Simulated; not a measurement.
Predict the output of the script below (unnamed code's Python interface).

The script, `run_ip.py`:
```python
"""Removing and adding an electron on C2H6FSbSi at fixed geometry."""

import dft

BASIS_SET = "def2-SVPD"
XC = "cam_b3lyp"


def total_energy(molecule, charge=0, unpaired=0):
    calc = (
        molecule.calculation()
        .basis(gaussian=BASIS_SET)  # atom-centred Gaussian functions
        .functional(XC)  # level of theory
        .accuracy("high")
        .scf(lower_state_search="light")
    )
    if charge:
        calc = calc.charge(charge)
    if unpaired:
        calc = calc.spin("collinear", total=unpaired)
    return calc.run(threads=1).report["free_energy_ev"]

mol = (
    dft.Crystal.molecule()
    .atom("C", (1.4812, 0.4647, 0.7384))
    .atom("C", (0.6522, -0.5772, 0.7232))
    .atom("F", (1.1638, -1.7933, 0.961))
    .atom("Si", (-1.0821, -0.4323, 0.3873))
    .atom("Sb", (-1.5254, 0.4496, -1.9514))
    .atom("H", (1.0202, 1.5112, 0.5326))
    .atom("H", (2.5222, 0.4191, 0.9293))
    .atom("H", (-1.7298, -1.7587, 0.489))
    .atom("H", (-1.7693, 0.4757, 1.4169))
    .atom("H", (-0.3876, 1.7744, -1.6438))
    .atom("H", (-0.2801, -0.59, -2.5619))
)

# total-energy differences at one geometry
parent = total_energy(mol, 0, 0)
cation = total_energy(mol, 1, 1)
print(f"E(N)   = {parent:.5f} eV")
print(f"E(N-1) = {cation:.5f} eV  (1 unpaired)")
print(f"vertical ionisation energy {cation - parent:.3f} eV")
anion = total_energy(mol, -1, 1)
print(f"E(N+1) = {anion:.5f} eV  (1 unpaired)")
print(f"vertical electron affinity {parent - anion:.3f} eV" + ("" if anion < parent else " (unbound in this basis)"))
print(f"fundamental gap IP - EA = {cation + anion - 2 * parent:.3f} eV")
```

```console
$ python run_ip.py
E(N)   = -19294.43568 eV
E(N-1) = -19285.45292 eV  (1 unpaired)
vertical ionisation energy 8.983 eV
E(N+1) = -19293.84187 eV  (1 unpaired)
vertical electron affinity -0.594 eV (unbound in this basis)
fundamental gap IP - EA = 9.577 eV
```

At this unrelaxed geometry removing an electron costs 8.98 eV and an added one is unbound in this basis (by 0.59 eV).

Reading the output:
- These settings explore the input space; basis and method may be short of convergence.
- The geometry is a force-field or estimated start, not a minimum of this method, and the basis set is short of its limit. All parts are taken at fixed geometry, without zero-point energy. At an unrelaxed start these energies can be a whole eV from those at the minimum, and a small affinity can change sign.
- def2 sets replace the cores of elements past krypton by effective core potentials.
- A negative electron affinity means that the anion is unbound here; its size hangs on the basis and tends to about zero as the basis grows, and so does its part in any gap built on it.
- Run time: 2.2 min on 1 thread of Intel(R) Xeon(R) 6975P-C (Granite Rapids), on a shared host, peak memory 1.5 GiB.

(Lines on the test bed's own set-up are left out of the output.)
